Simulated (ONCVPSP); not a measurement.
# Pseudopotential generation for Mg: ONCV, LDA (Perdew-Wang 92)

Do these settings give a usable potential? It is generated, then checked for transferability, scattering, ghosts and hardness.

Program: ONCVPSP 4.0.1.1 (patched build). Reference atom: LDA (Perdew-Wang 92), scalar-relativistic, spherical and spin-unpolarised. All values are calculated.

### 1 The atom and the settings

The settings as typed:

```json
{
 "element": "magnesium (Mg, Z = 12)",
 "type": "optimised norm-conserving Vanderbilt (ONCV)",
 "frozen core": "[He]",
 "valence charge": "10",
 "reference configuration": "2s2 2p6 3s1.5 3p0.5",
 "partial waves": "2s+3s: rc 1.10 bohr, ncon 4, nbas 9, qcut 12.6 1/bohr, 2 projectors; 2p+3p: rc 1.55 bohr, ncon 4, nbas 8, qcut 6 1/bohr, 2 projectors",
 "local potential": "polynomial inside 1.10 bohr (lpopt 3, dvloc0 4 Ha)",
 "core correction": "polynomial model core, fcfact 0.4"
}
```

The nodes and maxima of the atom's own shells, from an earlier all-electron run, set the scale for the radii.

All-electron outer shells of the reference configuration (LDA (PZ), scalar-relativistic, ld1.x):

| shell | level (eV) | outermost node (bohr) | outermost maximum (bohr) |
| --- | --- | --- | --- |
| 1s | -1254.51 | – | 0.09 |
| 2s | -80.35 | 0.18 | 0.55 |
| 2p | -47.78 | – | 0.48 |
| 3s | -5.31 | 0.90 | 2.47 |
| 3p | -1.79 | 0.95 | 3.41 |

### 2 The generation run

File Mg.dat:

```
# ATOM AND REFERENCE CONFIGURATION
# atsym  z   nc   nv     iexc    psfile
  Mg 12.00    1    4  -001012      upf
#
#   n    l    f
    1    0    2.00
    2    0    2.00
    2    1    6.00
    3    0    1.50
    3    1    0.50
#
# PSEUDOPOTENTIAL AND OPTIMIZATION
# lmax
    1
#
#   l,   rc,      ep,       ncon, nbas, qcut
    0    1.10    0.00    4    9   12.60
    1    1.55    0.00    4    8    6.00
#
# LOCAL POTENTIAL
# lloc, lpopt,  rc(5),   dvloc0
    4    3    1.10    4.00
#
# VANDERBILT-KLEINMAN-BYLANDER PROJECTORs
# l, nproj, debl
    0    2    1.10
    1    2    1.70
#
# MODEL CORE CHARGE
# icmod, fcfact, rcfact
    1    0.40    0.00
#
# LOG DERIVATIVE ANALYSIS
# epsh1, epsh2, depsh
   -4.00    5.00    0.02
#
# OUTPUT GRID
# rlmax, drl
    6.00    0.01
#
# TEST CONFIGURATIONS
# ncnf
    4
# nvcnf
#   n    l    f
    4
    2    0    2.00
    2    1    6.00
    3    0    2.00
    3    1    0.00
#
    4
    2    0    2.00
    2    1    6.00
    3    0    1.00
    3    1    0.00
#
    4
    2    0    2.00
    2    1    6.00
    3    0    0.00
    3    1    0.00
#
    4
    2    0    2.00
    2    1    6.00
    3    0    1.50
    3    1    0.00
#
```

Run with:

```console
$ oncvpsp.x < Mg.dat > Mg.out
```

What the program wrote to Mg.out (without the consistency checks and plot data):

```text
ONCVPSP  (Optimized Norm-Conservinng Vanderbilt PSeudopotential)
scalar-relativistic version 4.0.1.1, modified

#   n    l    f        energy (Ha)
    1    0    2.00    -4.6102415E+01
    2    0    2.00    -2.9533957E+00
    2    1    6.00    -1.7561527E+00
    3    0    1.50    -1.9498610E-01
    3    1    0.50    -6.5591563E-02

Reference configufation results
  iterations    25
  all-electron total energy (Ha)   -1.99392617D+02

Begin loop to  construct optimized pseudo wave functions
and semi-local pseudopoentials for all angular momenta

Calculating optimized projector #   1

 for l=   0

    Fraction of norm inside rc  0.893951
    Optimizing pswf for qcut=  12.60 a_B^-1,  ecut=  79.38 Ha
    Residual kinetic energy error=  2.83D-08 Ha

    Energy error per electron        Cutoff
         Ha          eV             Ha
         0.01000     0.27211       14.82
         0.00100     0.02721       37.37
         0.00010     0.00272       51.47
         0.00001     0.00027       61.49

Calculating optimized projector #   2

 for l=   0

    Fraction of norm inside rc  0.026508
    Optimizing pswf for qcut=  12.60 a_B^-1,  ecut=  79.38 Ha
    Residual kinetic energy error=  1.61D-08 Ha

    Energy error per electron        Cutoff
         Ha          eV             Ha
         0.01000     0.27211        9.47
         0.00100     0.02721       15.29
         0.00010     0.00272       41.88
         0.00001     0.00027       55.66

Calculating optimized projector #   1

 for l=   1

    Fraction of norm inside rc  0.970709
    Optimizing pswf for qcut=   6.00 a_B^-1,  ecut=  18.00 Ha
    Residual kinetic energy error=  2.07D-02 Ha

    Energy error per electron        Cutoff
         Ha          eV             Ha
         0.01000     0.27211       27.01
         0.00100     0.02721       80.23
         0.00010     0.00272       95.98
         0.00001     0.00027      148.69

Calculating optimized projector #   2

 for l=   1

    Fraction of norm inside rc  0.024818
    Optimizing pswf for qcut=   6.00 a_B^-1,  ecut=  18.00 Ha
    Residual kinetic energy error=  3.35D-03 Ha

    Energy error per electron        Cutoff
         Ha          eV             Ha
         0.01000     0.27211       15.01
         0.00100     0.02721       21.83
         0.00010     0.00272       81.45
         0.00001     0.00027      108.39

Construct Vanderbilt / Kleinmman-Bylander projectors

B matrix Hermiticity error, ll=   0
   1   2    1.6192E-04

  Orthonormal projector coefficients -4.9494E+00 -1.1077E+00

B matrix Hermiticity error, ll=   1
   1   2    5.6388E-05

  Orthonormal projector coefficients -8.2044E+00 -4.2210E+00

Model core correction analysis
  based on d2Exc/dn_idn_j

d2excae - all-electron derivatives

   -6.682349D-02   -6.135367D-02   -2.832668D-03   -1.116497D-03
   -6.135433D-02   -6.400582D-02   -2.918446D-03   -1.311473D-03
   -2.832809D-03   -2.918579D-03   -7.979070D-04   -2.295801D-04
   -1.116563D-03   -1.311546D-03   -2.295922D-04   -7.424689D-05

d2excps - pseudofunction derivatives with no core correction

   -8.257497D-02   -5.564317D-02   -3.863228D-03   -1.333316D-03
   -5.564553D-02   -5.667073D-02   -2.449968D-03   -1.110161D-03
   -3.864099D-03   -2.450062D-03   -8.429324D-04   -2.264605D-04
   -1.333489D-03   -1.110227D-03   -2.264725D-04   -7.038246D-05

rms 2nd derivative error    4.807902E-03

Polynomial model core charge

d2excps - pseudofunction derivatives with core correction

   -7.210353D-02   -5.418393D-02   -3.284865D-03   -1.278313D-03
   -5.418503D-02   -5.636277D-02   -2.371733D-03   -1.098939D-03
   -3.285190D-03   -2.371823D-03   -8.108998D-04   -2.235011D-04
   -1.278436D-03   -1.099004D-03   -2.235130D-04   -6.997102D-05

rms 2nd derivative error    3.448271E-03

Pseudoatom total energy  -56.931945

Diagnostic tests using Vanderbilt-Kleinman-Bylander pseudopotentials
  1 or more projectors used as specified by nproj input data

   l    rcore       rmatch      e in        delta e   norm test  slope test

   0   1.1004035   1.1338141  -2.9533957  -0.0000043   1.0001469   1.0001454
   0   1.1004035   1.1338141  -0.1949861   0.0000037   1.0000415   1.0000382

   1   1.5568072   1.6040752  -1.7561527  -0.0000001   1.0001177   1.0001147
   1   1.5568072   1.6040752  -0.0655916   0.0000014   1.0000244   1.0000212

 Testing for bound ghosts
   n   l    E NL Schr. Eq   E Basis Diag.   E Cutoff

   1   0       -2.953400       -2.953331    288.56
   2   0       -0.194982        0.153975    288.56

   2   1       -1.756153       -1.756113    125.49
   3   1       -0.065590        0.085857    125.49

 Testing for highly-localized positive-energy ghosts
       l    <radius>/rc     E Basis Diag.   E Cutoff

Test configuration 0

   n   l     f        eae           eps        diff
   1   0  2.0000  -46.10241468
   2   0  2.0000   -2.95339568   -2.95340001   -4.32D-06
   2   1  6.0000   -1.75615273   -1.75615281   -8.27D-08
   3   0  1.5000   -0.19498610   -0.19498236    3.74D-06
   3   1  0.5000   -0.06559156   -0.06559019    1.37D-06

    Total energies and differences
      AE_ref= -1.99392617D+02  AE_tst= -1.99392617D+02  dif=  0.00D+00
      PS_ref= -5.69319445D+01  PS_tst= -5.69319445D+01  dif=  2.27D-12
      PSP excitation error= -2.27D-12

Test configuration 1

   n   l     f        eae           eps        diff
   1   0  2.0000  -46.06248790
   2   0  2.0000   -2.91410945   -2.91319262    9.17D-04
   2   1  6.0000   -1.71714805   -1.71682544    3.23D-04
   3   0  2.0000   -0.17573143   -0.17571389    1.75D-05

    Total energies and differences
      AE_ref= -1.99392617D+02  AE_tst= -1.99456229D+02  dif= -6.36D-02
      PS_ref= -5.69319445D+01  PS_tst= -5.69955522D+01  dif= -6.36D-02
      PSP excitation error= -4.54D-06

Test configuration 2

   n   l     f        eae           eps        diff
   1   0  2.0000  -46.40244118
   2   0  2.0000   -3.24899108   -3.24956555   -5.74D-04
   2   1  6.0000   -2.05151212   -2.05088597    6.26D-04
   3   0  1.0000   -0.42340313   -0.42342744   -2.43D-05

    Total energies and differences
      AE_ref= -1.99392617D+02  AE_tst= -1.99159742D+02  dif=  2.33D-01
      PS_ref= -5.69319445D+01  PS_tst= -5.66990651D+01  dif=  2.33D-01
      PSP excitation error= -4.74D-06

Test configuration 3

   n   l     f        eae           eps        diff
   1   0  2.0000  -46.81771190
   2   0  2.0000   -3.65502956   -3.65882288   -3.79D-03
   2   1  6.0000   -2.45626538   -2.45562060    6.45D-04

    Total energies and differences
      AE_ref= -1.99392617D+02  AE_tst= -1.98606909D+02  dif=  7.86D-01
      PS_ref= -5.69319445D+01  PS_tst= -5.61460991D+01  dif=  7.86D-01
      PSP excitation error= -1.38D-04

Test configuration 4

   n   l     f        eae           eps        diff
   1   0  2.0000  -46.22178126
   2   0  2.0000   -3.07142590   -3.07108103    3.45D-04
   2   1  6.0000   -1.87426267   -1.87380683    4.56D-04
   3   0  1.5000   -0.29494756   -0.29493623    1.13D-05

    Total energies and differences
      AE_ref= -1.99392617D+02  AE_tst= -1.99339028D+02  dif=  5.36D-02
      PS_ref= -5.69319445D+01  PS_tst= -5.68783564D+01  dif=  5.36D-02
      PSP excitation error=  6.03D-07
```

Run time: 4.3 s. Hardware: 1 thread of Neoverse-N1, shared host.

All-electron and pseudo partial waves u(r) = r·R(r), from the program's wave files:

```
r (bohr)   2p AE   2p PS
   0.078  0.2070  0.0315
   0.155  0.5398  0.1220
   0.232  0.8211  0.2645
   0.310  1.0123  0.4475
   0.388  1.1151  0.6477
   0.465  1.1491  0.8381
   0.542  1.1357  1.0001
   0.620  1.0905  1.1215
   0.698  1.0260  1.1939
   0.775  0.9522  1.2170
   0.852  0.8741  1.1930
   0.930  0.7947  1.1226
   1.008  0.7176  1.0112
   1.085  0.6453  0.8738
   1.162  0.5777  0.7285
   1.240  0.5146  0.5942
   1.318  0.4569  0.4879
   1.395  0.4053  0.4127
   1.472  0.3588  0.3593
   1.550  0.3165  0.3164
   1.628  0.2787  0.2787
   1.705  0.2455  0.2455
   1.782  0.2160  0.2160
   1.860  0.1895  0.1895
   1.938  0.1662  0.1662
   2.015  0.1458  0.1458
```

Densities times 4π (e/bohr³); a dash where the program caps the true core:

```csv
r (bohr),pseudo valence,true core,model core
0.078,22.77,–,229.9
0.232,27.17,59.13,54.25
0.388,31.59,1.855,1.855
0.542,30.08,0.06558,0.06558
0.698,22.79,0.002341,0.002341
0.852,14.28,9.114e-05,9.114e-05
1.008,7.167,3.532e-06,3.532e-06
1.162,2.897,1.449e-07,1.449e-07
1.318,1.119,0,0
1.472,0.5633,0,0
1.628,0.3462,0,0
1.782,0.2429,0,0
1.938,0.1882,0,0
```

### 3 Transferability, from the output's test configurations

Excitation and ionisation energies from 2s2 2p6 3s1.5 3p0.5, with the error of the potential.

```tsv
valence configuration	charge	ΔE all-electron (eV)	error AE − PS (meV)
2s2 2p6 3s2 3p0	0	-1.731	-0.1
2s2 2p6 3s1 3p0	+1	6.337	-0.1
2s2 2p6 3s0 3p0	+2	21.380	-3.8
2s2 2p6 3s1.5 3p0	+0.5	1.458	0.0
```

### 4 Scattering by logarithmic derivatives

Taken from the files of the generation run. The phase is arctan(r·R′/R) of the radial function R, unwrapped, with energies in Ha. A pole is an energy at which the radial function vanishes at the test radius. The pseudo phase is shifted by a multiple of π to meet the all-electron one at the reference energy. Levels narrower than the energy grid can be missing from the poles. The last column is the largest difference on the grid between −0.5 and +0.5 Ha.

| channel | radius (bohr) | reference (Ha) | poles AE | poles PS | window around the reference with phases within 0.05 rad (Ha) | largest difference near zero (rad) |
| --- | --- | --- | --- | --- | --- | --- |
| s | 1.11 | -0.19 | -1.91 | -1.91 | the whole range | 0.000 |
| p | 1.58 | -0.07 | -1.59, 4.65 | -1.59, 4.97 | the whole range | 0.000 |

Phases (rad) along the scan:

| E (Ha) | p AE | p PS | s AE | s PS |
| --- | --- | --- | --- | --- |
| -3.98 | 1.243 | 1.243 | -0.196 | -0.196 |
| -3.50 | 1.200 | 1.201 | -0.836 | -0.836 |
| -3.02 | 1.132 | 1.132 | -1.213 | -1.213 |
| -2.54 | 0.984 | 0.984 | -1.415 | -1.415 |
| -2.06 | 0.187 | 0.188 | -1.540 | -1.540 |
| -1.58 | -1.578 | -1.578 | -1.628 | -1.628 |
| -1.10 | -1.861 | -1.861 | -1.699 | -1.699 |
| -0.62 | -2.037 | -2.037 | -1.762 | -1.762 |
| -0.14 | -2.262 | -2.262 | -1.823 | -1.823 |
| 0.34 | -2.658 | -2.657 | -1.888 | -1.888 |
| 0.82 | -3.315 | -3.312 | -1.961 | -1.961 |
| 1.30 | -3.906 | -3.900 | -2.051 | -2.051 |
| 1.78 | -4.226 | -4.220 | -2.166 | -2.166 |
| 2.26 | -4.399 | -4.391 | -2.323 | -2.323 |
| 2.74 | -4.504 | -4.495 | -2.546 | -2.546 |
| 3.22 | -4.576 | -4.566 | -2.854 | -2.854 |
| 3.70 | -4.630 | -4.617 | -3.229 | -3.229 |
| 4.18 | -4.674 | -4.658 | -3.588 | -3.589 |
| 4.66 | -4.713 | -4.693 | -3.865 | -3.866 |

### 5 Convergence and ghost test

Read off the output, the cutoffs (Ha) at which the residual kinetic energy of the hardest occupied pseudo-wave falls to 1 and 0.1 mHa per electron: 80 Ha and 96 Ha.

The program's own ghost test: no bound ghost flagged; no localised positive-energy state flagged.

Cutoff (Ha) at which the first wave of each channel reaches a given error (Ha per electron):

```
  error     s      p
1.0e-02  14.8   27.0
3.2e-03  19.3   67.6
1.0e-03  37.4   80.2
3.2e-04  45.3   87.4
1.0e-04  51.5   96.0
3.2e-05  56.8  118.2
1.0e-05  61.5  148.7
```

### 6 Summary of results

```
                                                quantity                          value
  cutoffs for 1 and 0.1 mHa per electron, occupied waves                80 Ha and 96 Ha
                                            bound ghosts                     none found
                                          GHOST(+) flags             none at low energy
                            largest test error (AE − PS)  -3.8 meV, for 2s2 2p6 3s0 3p0
largest phase difference near zero energy, channels read                      0.000 rad
 rms error of d²Exc/dn², without and with the model core              4.81 and 3.45 mHa
```

What this shows: By total energies transferability is very good: the largest error is 3.8 meV on 21.4 eV, for 2s2 2p6 3s0 3p0. It counts as very hard, with 80 Ha needed at the looser tolerance. At the looser tolerance the 2p wave is the slowest; 2s needs 37 Ha. It is free of bound ghosts as far as tested. Near zero energy the phases of the channels with partial waves agree within 0.001 rad. All of this concerns the isolated atom, not yet a solid.
